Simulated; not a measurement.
# KFe2: a trial structure relaxed

Where does KFe2 go from the start given, AlB2 type (P6/mmm, No. 191)?

Computed with an electronic-structure code (DFT PBE, scalar-relativistic, plane waves, PAW, unless a step's input says otherwise).

## Step 1: The system as given

It takes space group P6/mmm (No. 191, hexagonal). The conventional cell has a = 3.884 Å, b = 3.884 Å, c = 4.193 Å, α = 90.00°, β = 90.00°, γ = 120.00°. K (site symmetry 6/mmm) is surrounded by 12 Fe at 3.07 Å. Around Fe (site symmetry -6m2) lie 3 Fe at 2.24 Å.

Structure file:

```
CELL_PARAMETERS angstrom
3.88367 0.00000 0.00000
-1.94183 3.36335 0.00000
0.00000 0.00000 4.19333
ATOMIC_POSITIONS crystal
K 0.00000 0.00000 0.00000
Fe 0.33333 0.66667 0.50000
Fe 0.66667 0.33333 0.50000
```

## Step 2: A first look at the start

Input file input.yaml:

```yaml
crystal:
  lattice:
    - [3.8836663775, 0.0, 0.0]
    - [-1.9418331888, 3.3633537428, 0.0]
    - [0.0, 0.0, 4.193327484]
  atoms:
    - { symbol: K, position: [0.0, 0.0, 0.0] }
    - { symbol: Fe, position: [0.3333333333, 0.6666666667, 0.5], spin: 4.0 }
    - { symbol: Fe, position: [0.6666666667, 0.3333333333, 0.5], spin: 4.0 }
basis:
  ecutwfc: 420
kpoints:
  mp_grid: { grid: [6, 6, 4] }
hamiltonian:
  xc: pbe
scf:
  occupations: { method: gaussian, width: 0.1 }
  lower_state_search: "off"
output:
  forces: true
  stress: true
  eigenvalues: true
  populations: true
magnetization:
  spin_polarized: true
```

Command:

```sh
> dft run input.yaml --threads 1 --pin off --max-ram 2560MiB --backend cpu --events-out ev --progress --plain --runs-dir out
```

The log of the run, shortened:

```text
[...]
SCF converged after 10 iterations
Magnetization: 4.9092 μB (22.9546 up, 18.0454 down)
Absolute magnetization: 4.9878 μB (∫|ρ↑−ρ↓|, with the PAW one-centre terms)
Spin contamination: 0.0788 ħ² per cell (⟨S²⟩ above its minimum at these occupations)
Per-site moments (μB) at R_I (Å): [(0.007308777000348446, 1.2662890276264647), (2.2128508602318164, 0.9249222792615418), (2.2128508602318173, 0.9249222792615418)]
Free energy (F): -10494.431002 eV
[...]
E sigma→0 (E₀):  -10494.424584 eV
Entropy (-TS):   -0.012837 eV (-4.279 meV/atom)
Fermi energy:    10.707716 eV
[...]
--- Forces (eV/Å), atoms counted from 1 ---
  atom   1  K      0.00000000     0.00000000     0.00000000
  atom   2  Fe     0.00000000     0.00000000    -0.00000000
  atom   3  Fe     0.00000000    -0.00000000     0.00000000
[...]
--- Stress (GPa, compression-positive) ---
       12.634600      -0.000000       0.000000
        0.000000      12.634600      -0.000000
       -0.000000      -0.000000      15.614723
  P = ⅓ Tr σ = 13.6280 GPa (136.280 kbar)
--- Band table (eV; the first three rows and the last of 42) ---
[...]
--- Löwdin populations: 3 sites ---
  site symbol       q [e]    m [muB]
     0      K      8.6399    -0.0518
     1     Fe     15.9844     2.4774
     2     Fe     15.9844     2.4774
  spilling = 0.009545 (of n_electrons = 41.000000)
```

Wall time 6.1 s (1 thread of Arm Neoverse V1, shared host); peak memory 0.33 GiB.

Site by site:

```csv
atom,moment in the atom's sphere (μB),Löwdin electrons
K1,0.01,8.64
Fe2,2.21,15.98
Fe3,2.21,15.98
```

The Löwdin counts miss 0.39 of the 41 electrons, which the atomic orbitals do not span, so they are no charges.

Read-out: pressure 13.6 GPa, largest force 0.00 eV/Å, gap on this mesh none (metal). Stress or forces are large, so a loose relaxation on a coarse mesh comes first.

## Step 3: Coarse relaxation

Changes to input.yaml since step 2:

```diff
@@ -7,4 +7,4 @@
     - { symbol: K, position: [0.0, 0.0, 0.0] }
-    - { symbol: Fe, position: [0.3333333333, 0.6666666667, 0.5], spin: 4.0 }
-    - { symbol: Fe, position: [0.6666666667, 0.3333333333, 0.5], spin: 4.0 }
+    - { symbol: Fe, position: [0.3333333333, 0.6666666667, 0.5], spin: 2.43 }
+    - { symbol: Fe, position: [0.6666666667, 0.3333333333, 0.5], spin: 2.43 }
 basis:
@@ -25 +25,6 @@
   spin_polarized: true
+relax:
+  adjacent_minimum: "off"
+  f_tol: 0.04
+  max_steps: 70
+  cell: { stress_tol: 0.4 }
```

Command:

```sh
> dft run input.yaml --threads 1 --pin off --max-ram 2560MiB --backend cpu --events-out ev --progress --plain --runs-dir out
```

The log of the run:

```text
Warning: RAYON_NUM_THREADS=1 ignored (pool sized by the plan → 1); use --threads N
Engine: dft, aarch64-unknown-linux-gnu
Pseudopotentials: kind: paw
Pseudopotential: K, paw, valence charge 9, recommended cutoff 420 eV (normal), K.paw
Pseudopotential: Fe, paw, valence charge 16, recommended cutoff 420 eV (normal), Fe.paw
Functional definition: PBE
  parameter kappa = 0.804
  parameter beta = 0.06672455060314922
  exchange = pbe_x(kappa = kappa, mu = beta*pi^2/3)
  correlation = pbe_c(beta = beta)
Crystal: 3 atoms, lattice volume = 54.774 Å³
Basis set: ecut = 420 eV, 1083 PW (Γ), exchange–correlation on 54×54×60 points (8 copies of the dense FFT grid, shifted against one another)
Bands: 28, of which v1, the nominal top of the filled ones, is band 21 counted from 1 (20 counted from 0)
Symmetry: 24 space group operations
Space group: P6/mmm (ITA 191), of the structure as read, at distance tolerance 3.8e-5 Å
Magnetic group: BNS 191.233 (UNI 1463), of the structure as read, at distance tolerance 3.8e-5 Å
k-points: 21 of 144
Non-local potential: K, projectors of the file, l = 0: 3, l = 1: 2, l = 2: 2
Non-local potential: Fe, projectors of the file, l = 0: 3, l = 1: 2, l = 2: 3, l = 3: 1
PAW form: soft (Blöchl's): semilocal exchange-correlation on the pseudo side does not see the compensation charge
PAW one-centre angular grid: K, 110 points (default); XC on 64 Gauss nodes
PAW one-centre angular grid: Fe, 590 points (default); XC on 64 Gauss nodes
Initial density: superposition of atomic densities (chi_scale 0.1, normalization cell, long waves kept (reshape's long-wave potential 0.00 eV rms))
Starting moments: Σ|m| = 4.86 μB on 2 of 3 sites
Initial wavefunctions: pseudopotential atomic-orbital guess
Functional: x = pbe(κ = 0.804, μ = 0.2195149727645171), c = pbe(β = 0.06672455060314922)
iter 1 solved again at ethr=1.90e-3 eV; its pass at ethr=3.10e-3 eV (dr2=7.80e-1 eV) is discarded
SCF iter   1: F=—  HF=-10494.489108 eV  |F-HF|=—  |Δ(HF+E_count)|=         —  Δρ=2.49e-2 (↑2.37e-2 ↓2.49e-2)  dr2=7.74e-1  dr2_m=1.44e-1  M=4.850 μB ∫|m|=4.869 μB  β_m=1.00  ethr=1.90e-3  ⟨swp⟩=1.0  Hψ=6244  notcnv=0
preconditioner: auto → Kerker (q_TF=auto, 2.600 Å⁻¹)  [metal: Δε(μ)=0.018 eV  Ē_g=8.126 eV  σ=0.100 eV  W_gap=0.10  n_scr=20 (ndim 8)  ℏωp=24.1 eV  f_vac=0.000  D(μ)=3.38/eV (n_scr^D=28)]
spin=Collinear: Kerker preconditioning applied to the charge; magnetization (m = ρ↑ − ρ↓) channel mixes plain (no charge-response kernel on spin).
SCF iter   2: F=—  HF=-10494.559603 eV  |F-HF|=—  |Δ(HF+E_count)|=   7.05e-2  Δρ=1.63e-2 (↑1.42e-2 ↓1.63e-2)  dr2=6.07e-1  dr2_m=7.32e-3  M=4.853 μB ∫|m|=4.889 μB  β_m=1.00  ethr=1.89e-3  ⟨swp⟩=2.0  Hψ=1503  notcnv=0
SCF iter   3: F=—  HF=-10494.423018 eV  |F-HF|=—  |Δ(HF+E_count)|=   1.37e-1  Δρ=1.00e-2 (↑1.00e-2 ↓9.74e-3)  dr2=7.45e-2  dr2_m=4.68e-3  M=4.853 μB ∫|m|=4.921 μB  β_m=1.00  ethr=1.48e-3  ⟨swp⟩=2.5  Hψ=2478  notcnv=0  defer=14
SCF iter   4: F=—  HF=-10494.415314 eV  |F-HF|=—  |Δ(HF+E_count)|=   7.70e-3  Δρ=5.63e-3 (↑5.63e-3 ↓3.27e-3)  dr2=2.00e-2  dr2_m=1.33e-3  M=4.876 μB ∫|m|=4.949 μB  β_m=1.00  ethr=1.82e-4  ⟨swp⟩=2.1  Hψ=1972  notcnv=0  defer=27
SCF iter   5: F=—  HF=-10494.415239 eV  |F-HF|=—  |Δ(HF+E_count)|=   7.45e-5  Δρ=2.39e-3 (↑2.39e-3 ↓1.38e-3)  dr2=5.79e-3  dr2_m=5.18e-4  M=4.893 μB ∫|m|=4.967 μB  β_m=1.00  ethr=4.88e-5  ⟨swp⟩=2.0  Hψ=1665  notcnv=0  defer=27
SCF iter   6: F=—  HF=-10494.424726 eV  |F-HF|=—  |Δ(HF+E_count)|=   9.49e-3  Δρ=2.96e-3 (↑2.05e-3 ↓2.96e-3)  dr2=5.90e-3  dr2_m=1.57e-4  M=4.907 μB ∫|m|=4.980 μB  β_m=0.30  ethr=1.41e-5  ⟨swp⟩=2.0  Hψ=2224  notcnv=0  defer=27
Mixer restart at iter 6: flushing history
spin-set hold released at iteration 6 (site moments contracting): the magnetisation degrees of freedom join the quasi-Newton model from the next iteration; the mixer history was flushed
SCF iter   7: F=—  HF=-10494.427750 eV  |F-HF|=—  |Δ(HF+E_count)|=   3.02e-3  Δρ=2.01e-3 (↑1.14e-3 ↓2.01e-3)  dr2=2.15e-3  dr2_m=1.39e-4  M=4.907 μB ∫|m|=4.981 μB  β_m=0.63  ethr=1.41e-5  ⟨swp⟩=1.0  Hψ=1128  notcnv=0  defer=27
SCF iter   8: F=—  HF=-10494.431160 eV  |F-HF|=—  |Δ(HF+E_count)|=   3.41e-3  Δρ=1.03e-3 (↑7.48e-4 ↓1.03e-3)  dr2=1.20e-3  dr2_m=2.65e-5  M=4.911 μB ∫|m|=4.987 μB  β_m=0.54  ethr=5.24e-6  ⟨swp⟩=2.0  Hψ=2101  notcnv=0  defer=27
SCF iter   9: F=—  HF=-10494.430996 eV  |F-HF|=—  |Δ(HF+E_count)|=   1.64e-4  Δρ=6.35e-4 (↑6.35e-4 ↓2.74e-4)  dr2=3.35e-4  dr2_m=3.41e-5  M=4.910 μB ∫|m|=4.986 μB  β_m=0.76  ethr=2.92e-6  ⟨swp⟩=2.0  Hψ=1519  notcnv=0  defer=27
SCF iter  10: F=—  HF=-10494.431003 eV  |F-HF|=—  |Δ(HF+E_count)|=   7.59e-6  Δρ=2.20e-4 (↑2.20e-4 ↓7.78e-5)  dr2=4.61e-5  dr2_m=5.09e-6  M=4.910 μB ∫|m|=4.987 μB  β_m=0.87  ethr=8.18e-7  ⟨swp⟩=1.5  Hψ=1221  notcnv=0  defer=27
SCF iter  11: F=—  HF=-10494.431002 eV  |F-HF|=—  |Δ(HF+E_count)|=   9.92e-7  Δρ=6.06e-5 (↑3.10e-5 ↓6.06e-5)  dr2=4.85e-6  dr2_m=1.90e-7  M=4.910 μB ∫|m|=4.987 μB  β_m=0.93  ethr=1.12e-7  ⟨swp⟩=2.2  Hψ=1375  notcnv=0  defer=27
SCF iter  12: F=—  HF=-10494.431002 eV  |F-HF|=—  |Δ(HF+E_count)|=   4.35e-7  Δρ=1.34e-5 (↑9.00e-6 ↓1.34e-5)  dr2=3.26e-7  dr2_m=1.04e-8  M=4.909 μB ∫|m|=4.987 μB  β_m=0.91  ethr=1.18e-8  ⟨swp⟩=2.0  Hψ=1403  notcnv=0  defer=27
SCF iter  13: F=—  HF=-10494.431002 eV  |F-HF|=—  |Δ(HF+E_count)|=   2.16e-8  Δρ=7.65e-6 (↑5.68e-6 ↓7.65e-6)  dr2=1.07e-7  dr2_m=1.94e-9  M=4.909 μB ∫|m|=4.987 μB  β_m=0.95  ethr=2.44e-10  ⟨swp⟩=7.7  Hψ=4302  notcnv=0
iter 14 did not close the SCF: its close was put off until two iterations running show no level that it waits for move by more than its bar (scf_convergence_deferred on its scf_iter line)
SCF iter  14: F=-10494.431002 eV  HF=-10494.431002 eV  |F-HF|=4.02e-10  |Δ(HF+E_count)|=  4.91e-11  Δρ=1.36e-6 (↑1.36e-6 ↓8.46e-7)  dr2=1.51e-9  dr2_m=1.60e-10  M=4.909 μB ∫|m|=4.987 μB  β_m=0.98  ethr=2.44e-10  ⟨swp⟩=3.8  Hψ=3666  notcnv=0
SCF iter  15: F=-10494.431002 eV  HF=-10494.431002 eV  |F-HF|=3.09e-11  |Δ(HF+E_count)|=  6.84e-10  Δρ=1.91e-7 (↑1.57e-7 ↓1.91e-7)  dr2=5.38e-11  dr2_m=4.92e-12  M=4.909 μB ∫|m|=4.987 μB  ethr=3.67e-12  ⟨swp⟩=1.1  Hψ=2901  notcnv=0
SCF 1 converged in 15 iterations: F = -10494.431002 eV  dr2 = 5.38e-11
relax step   1: F+E_penalty+E_count = -10494.43100192 eV  Δ(F+E_penalty+E_count) = +0.000e0 eV  max|allowed force component| = 6.476e-17 eV/Å  Δτ_max = 0.0000 Å  P = +13.628 GPa  Ω = 54.774 Å³  (15 SCF iters, dr2 threshold 1.00e-7 eV, accepted)
[... from here on, the SCF cycles and remarks between the steps are left out ...]
relax step   2: F+E_penalty+E_count = -10494.76806191 eV  Δ(F+E_penalty+E_count) = -3.371e-1 eV  max|allowed force component| = 1.095e-16 eV/Å  Δτ_max = 0.0000 Å  P = +7.599 GPa  Ω = 59.544 Å³  energy of the carried Pulay correction = -1.223e-3 eV  (8 SCF iters, dr2 threshold 3.00e-7 eV, accepted)
relax step   3: F+E_penalty+E_count = -10494.95729852 eV  Δ(F+E_penalty+E_count) = -1.892e-1 eV  max|allowed force component| = 3.238e-17 eV/Å  Δτ_max = 0.0000 Å  P = +3.496 GPa  Ω = 64.012 Å³  energy of the carried Pulay correction = -2.266e-3 eV  (9 SCF iters, dr2 threshold 3.00e-7 eV, accepted)
relax step   4: F+E_penalty+E_count = -10495.03905701 eV  Δ(F+E_penalty+E_count) = -8.176e-2 eV  max|allowed force component| = 3.547e-17 eV/Å  Δτ_max = 0.0000 Å  P = +0.626 GPa  Ω = 67.559 Å³  energy of the carried Pulay correction = -3.016e-3 eV  (7 SCF iters, dr2 threshold 3.00e-7 eV, accepted)
relax step   5: F+E_penalty+E_count = -10495.05145382 eV  Δ(F+E_penalty+E_count) = -1.240e-2 eV  max|allowed force component| = 2.506e-17 eV/Å  Δτ_max = 0.0000 Å  P = -0.640 GPa  Ω = 68.961 Å³  energy of the carried Pulay correction = -3.278e-3 eV  (7 SCF iters, dr2 threshold 3.00e-7 eV, accepted)
relax step   6: F+E_penalty+E_count = -10495.05335658 eV  Δ(F+E_penalty+E_count) = -1.903e-3 eV  max|allowed force component| = 7.671e-17 eV/Å  Δτ_max = 0.0000 Å  P = +0.334 GPa  Ω = 67.707 Å³  energy of the carried Pulay correction = -2.989e-3 eV  (8 SCF iters, dr2 threshold 3.00e-7 eV, accepted)
relax step   7: F+E_penalty+E_count = -10495.12558855 eV  Δ(F+E_penalty+E_count) = -7.223e-2 eV  max|allowed force component| = 8.095e-17 eV/Å  Δτ_max = 0.0000 Å  P = +2.171 GPa  Ω = 67.707 Å³  stress off target by 4.33e0 GPa  SCF on the basis re-selected at this cell (its energy is not comparable with the rows above)  (9 SCF iters)
relax step   8: F+E_penalty+E_count = -10495.17552182 eV  Δ(F+E_penalty+E_count) = -4.993e-2 eV  max|allowed force component| = 4.934e-17 eV/Å  Δτ_max = 0.0000 Å  P = +1.250 GPa  Ω = 69.772 Å³  energy of the carried Pulay correction = -5.281e-4 eV  (10 SCF iters, dr2 threshold 3.00e-7 eV, accepted)
relax step   9: F+E_penalty+E_count = -10495.20842402 eV  Δ(F+E_penalty+E_count) = -3.290e-2 eV  max|allowed force component| = 3.855e-17 eV/Å  Δτ_max = 0.0000 Å  P = +0.452 GPa  Ω = 71.987 Å³  energy of the carried Pulay correction = -1.437e-3 eV  (8 SCF iters, dr2 threshold 3.00e-7 eV, accepted)
relax step  10: F+E_penalty+E_count = -10495.21302923 eV  Δ(F+E_penalty+E_count) = -4.605e-3 eV  max|allowed force component| = 1.966e-17 eV/Å  Δτ_max = 0.0000 Å  P = +0.015 GPa  Ω = 73.282 Å³  energy of the carried Pulay correction = -2.064e-3 eV  (8 SCF iters, dr2 threshold 3.00e-7 eV, accepted)
relax step  11: F+E_penalty+E_count = -10495.21940504 eV  Δ(F+E_penalty+E_count) = -6.376e-3 eV  max|allowed force component| = 1.966e-17 eV/Å  Δτ_max = 0.0000 Å  P = +0.167 GPa  Ω = 73.282 Å³  stress off target by 3.31e-1 GPa  SCF on the basis re-selected at this cell (its energy is not comparable with the rows above)  (9 SCF iters)
basis re-selected at this cell: Δ(F+E_penalty+E_count) = -6.376e-3 eV, ΔP = +0.153 GPa vs the last step (what re-selecting the basis moved, of the pressure what is left beyond the Pulay correction that the steps carried, after the strain that the cell walked since its last selection, with what the two solves' SCF thresholds leave and, on support functions, any second-order correction that the steps lacked; it is no measure of the basis error at this ecutwfc). The dense FFT grid was sized anew with the basis: this SCF ran on 27×27×40 points, the steps before it on 27×27×36, so part of this shift can come from that change (see relax.cell in the input reference). This SCF's stress stands 3.31e-1 GPa from its target on what of the cell is left free (relax.cell.stress_tol is 4.00e-1 GPa) and its largest allowed force component is 1.97e-17 eV/Å (relax.f_tol is 4.00e-2 eV/Å): within both
SCF converged after 9 iterations
Magnetization: 4.8973 μB (22.9487 up, 18.0513 down)
Absolute magnetization: 5.0276 μB (∫|ρ↑−ρ↓|, with the PAW one-centre terms)
Spin contamination: 0.1115 ħ² per cell (⟨S²⟩ above its minimum at these occupations)
Per-site moments (μB) at R_I (Å): [(-0.026542774821639366, 1.4639673757007432), (2.250243154092006, 0.9386939470050992), (2.250243154092007, 0.9386939470050992)]
Free energy (F): -10495.219405 eV
Harris-Foulkes:  -10495.219405 eV  (|F-HF|=8.09e-10)
Internal energy: -10495.203964 eV  (E = F + TS)
E sigma→0 (E₀):  -10495.211685 eV
Entropy (-TS):   -0.015441 eV (-5.147 meV/atom)
Fermi energy:    7.436163 eV
--- Per-component energies (eV) ---
  E_band       = -844.734041
  E_kinetic    = 955.611285
  E_local      = -7781.460432  (includes V_loc(G=0)·N_el)
  E_nonlocal   = 460.769059
  E_hartree    = 3312.469601
  E_xc         = -366.151327
  E_vxc        = -461.934701  (∫ρ·V_xc dr)
  E_paw        = -3523.269102  (= ΣΔE_a)
  E_vpaw       = -642.663951  (= ΣTr[D̂ρ^β])
  E_aug_tail   = 0.001735  (compensation charges beyond the density's cutoff)
  E_ewald      = -3553.174782
  E_smearing   = -0.015441  (= −TS)
  E_closure    = 0.000000  (closes the sum)
  Σ components = -10495.219405   (vs F -10495.219405, Δ=0.00e0)
--- Forces (eV/Å), atoms counted from 1 ---
  atom   1  K      0.00000000     0.00000000     0.00000000
  atom   2  Fe     0.00000000     0.00000000    -0.00000000
  atom   3  Fe    -0.00000000    -0.00000000     0.00000000
  max |Σ_I F_I| component: 1.39e-17 eV/Å
--- Stress (GPa, compression-positive) ---
        0.085542      -0.000000      -0.000000
       -0.000000       0.085542      -0.000000
       -0.000000      -0.000000       0.331294
  P = ⅓ Tr σ = 0.1675 GPa (1.675 kbar)
--- Band table (eV; the first three rows and the last of 42) ---
  k-point 0 ↑: bands = ["-80.3322", "-80.2044", "-46.5571", "-46.4629", "-46.4615", "-46.4615", "-46.0698", "-46.0698", "-23.1131", "-6.5838", "-6.5349", "-6.5349", "2.1680", "4.4587", "5.1289", "5.1289", "5.4318", "5.4318", "5.5748", "5.5748", "6.2475", "6.5978", "6.5978", "8.1599", "9.9675", "12.9246", "12.9246", "15.0940"]
[... 3 lines left out ...]
--- Relaxed structure (9 steps of the walk, 9 accepted, 2 SCFs on fresh bases) ---
  F+E_penalty+E_count = -10495.21940504 eV   max|allowed force component| = 1.966e-17 eV/Å   (the final SCF, on the basis selected at the relaxed cell)
  cell:  # Å, volume = 73.2820 Å³
    - [3.941492385382301, 2.929734110072736e-11, -1.6763003942652707e-28]
    - [-1.9707461927165228, 3.413432534549349, -1.9530511517975754e-17]
    - [-5.6707902535400985e-34, -2.4350049679230748e-17, 5.446845260506886]
  atoms:
    - { symbol: K, position: [1.6825606617707287e-34, 1.968387713485906e-35, 1.8546030753437107e-68] }
    - { symbol: Fe, position: [0.33333333333333337, 0.6666666666666667, 0.5] }
    - { symbol: Fe, position: [0.6666666666666667, 0.33333333333333337, 0.5] }
--- Löwdin populations: 3 sites ---
  site symbol       q [e]    m [muB]
     0      K      8.6909    -0.1258
     1     Fe     15.9619     2.5011
     2     Fe     15.9619     2.5011
  spilling = 0.009397 (of n_electrons = 41.000000)
```

Run time: 59 s. Hardware: 1 thread of Arm Neoverse V1, shared host; peak memory 0.37 GiB.

The steps of the relaxation:

```csv
step,E - E(step 1) (eV/cell),largest force component (eV/Å),pressure (GPa),volume (Å³)
1,0.0000,0.0000,13.63,54.77
2,-0.3371,0.0000,7.60,59.54
3,-0.5263,0.0000,3.50,64.01
4,-0.6081,0.0000,0.63,67.56
5,-0.6205,0.0000,-0.64,68.96
6,-0.6224,0.0000,0.33,67.71
7,-0.6946,0.0000,2.17,67.71
8,-0.7445,0.0000,1.25,69.77
9,-0.7774,0.0000,0.45,71.99
10,-0.7820,0.0000,0.01,73.28
11,-0.7884,0.0000,0.17,73.28
```

Step 1 is the start. Steps 7, 11 each repeat the geometry before them on a plane-wave basis chosen anew, so the energy can jump there without any move.

|  | before | after | change |
| --- | --- | --- | --- |
| a (Å) | 3.884 | 3.941 | +1.5 % |
| b (Å) | 3.884 | 3.941 | +1.5 % |
| c (Å) | 4.193 | 5.447 | +29.9 % |
| volume (Å³/atom) | 18.26 | 24.43 | +33.8 % |
| shortest distance (Å) | 2.242 | 2.276 | +1.5 % |
| space group (0.01 Å) | P6/mmm | P6/mmm | same |

The run keeps the 24 symmetry operations of the start, so it could not have lowered the symmetry.

Per atom:

```csv
atom,moment in the atom's sphere (μB),Löwdin electrons
K1,-0.03,8.69
Fe2,2.25,15.96
Fe3,2.25,15.96
```

The Löwdin counts miss 0.39 of the 41 electrons, which the atomic orbitals do not span, so they are no charges.

## Step 4: Relaxing cell and atoms

Input file input.yaml:

```yaml
crystal:
  lattice:
    - [3.9414923854, 0.0, 0.0]
    - [-1.9707461927, 3.4134325346, 0.0]
    - [0.0, 0.0, 5.4468452605]
  atoms:
    - { symbol: K, position: [0.0, 0.0, 0.0] }
    - { symbol: Fe, position: [0.3333333333, 0.6666666667, 0.5], spin: 2.48 }
    - { symbol: Fe, position: [0.6666666667, 0.3333333333, 0.5], spin: 2.48 }
basis:
  ecutwfc: 420
kpoints:
  mp_grid: { grid: [12, 12, 8] }
hamiltonian:
  xc: pbe
scf:
  occupations: { method: gaussian, width: 0.1 }
output:
  forces: true
  stress: true
  eigenvalues: true
  populations: true
magnetization:
  spin_polarized: true
relax:
  adjacent_minimum: "off"
  f_tol: 0.01
  max_steps: 80
  cell: { stress_tol: 0.05 }
```

Command:

```sh
> dft run input.yaml --threads 1 --pin off --max-ram 2560MiB --backend cpu --events-out ev --progress --plain --runs-dir out
```

The log of the run, shortened:

```text
Warning: RAYON_NUM_THREADS=1 ignored (pool sized by the plan → 1); use --threads N
[...]
Pseudopotentials: kind: paw
Pseudopotential: K, paw, valence charge 9, recommended cutoff 420 eV (normal), K.paw
Pseudopotential: Fe, paw, valence charge 16, recommended cutoff 420 eV (normal), Fe.paw
Functional definition: PBE
[...]
Crystal: 3 atoms, lattice volume = 73.282 Å³
Basis set: ecut = 420 eV, 1447 PW (Γ), exchange–correlation on 54×54×80 points (8 copies of the dense FFT grid, shifted against one another)
Bands: 28, of which v1, the nominal top of the filled ones, is band 21 counted from 1 (20 counted from 0)
Symmetry: 24 space group operations
Space group: P6/mmm (ITA 191), of the structure as read, at distance tolerance 4.2e-5 Å
Magnetic group: BNS 191.233 (UNI 1463), of the structure as read, at distance tolerance 4.2e-5 Å
k-points: 95 of 1152
[...]
Starting moments: Σ|m| = 4.96 μB on 2 of 3 sites
[...]
        0.000000       0.020422       0.000000
        0.000000       0.000000       0.003329
  P = ⅓ Tr σ = 0.0147 GPa (0.147 kbar)
--- Band table (eV; the first three rows and the last of 190) ---
[... band rows left out ...]
[...]
--- Relaxed structure (3 steps of the walk, 3 accepted, 1 SCFs on fresh bases) ---
  F+E_penalty+E_count = -10495.22989077 eV   max|allowed force component| = 1.850e-17 eV/Å   (the final SCF, on the basis selected at the relaxed cell)
  cell:  # Å, volume = 74.2948 Å³
    - [3.948932280038748, 0.0, 0.0]
    - [-1.974466140019374, 3.41987567233796, 0.0]
    - [0.0, 0.0, 5.50133896264755]
  atoms:
    - { symbol: K, position: [-1.7757484323031953e-35, -2.194192352012101e-35, 0.0] }
    - { symbol: Fe, position: [0.3333333333333333, 0.6666666666666666, 0.5] }
    - { symbol: Fe, position: [0.6666666666666666, 0.3333333333333333, 0.5] }
--- Löwdin populations: 3 sites ---
  site symbol       q [e]    m [muB]
     0      K      8.7030    -0.1092
     1     Fe     15.9563     2.5378
     2     Fe     15.9563     2.5378
  spilling = 0.009374 (of n_electrons = 41.000000)
```

Run time: 2.1 min. Hardware: 1 thread of Arm Neoverse V1, shared host; peak memory 0.56 GiB.

The steps of the relaxation:

| step | E - E(step 1) (eV/cell) | largest force component (eV/Å) | pressure (GPa) | volume (Å³) |
| --- | --- | --- | --- | --- |
| 1 | 0.0000 | 0.0000 | 0.38 | 73.28 |
| 2 | -0.0009 | 0.0000 | 0.21 | 73.74 |
| 3 | -0.0012 | 0.0000 | 0.01 | 74.29 |
| 4 | -0.0014 | 0.0000 | 0.01 | 74.29 |

Step 1 is the start. Step 4 repeats the geometry before it on a plane-wave basis chosen anew for that cell, so its energy need not be comparable with the rows above.

|  | before | after | change |
| --- | --- | --- | --- |
| a (Å) | 3.941 | 3.949 | +0.2 % |
| b (Å) | 3.941 | 3.949 | +0.2 % |
| c (Å) | 5.447 | 5.501 | +1.0 % |
| volume (Å³/atom) | 24.43 | 24.76 | +1.4 % |
| shortest distance (Å) | 2.276 | 2.280 | +0.2 % |
| space group (0.01 Å) | P6/mmm | P6/mmm | same |

Forces and stress were held to the start's 24 operations: a distortion of lower symmetry was not tested.

Site by site:

```csv
atom,moment in the atom's sphere (μB),Löwdin electrons
K1,-0.02,8.70
Fe2,2.29,15.96
Fe3,2.29,15.96
```

The Löwdin counts miss 0.38 of the 41 electrons, which the atomic orbitals do not span, so they are no charges.

(Continued in part 2 of 2.)
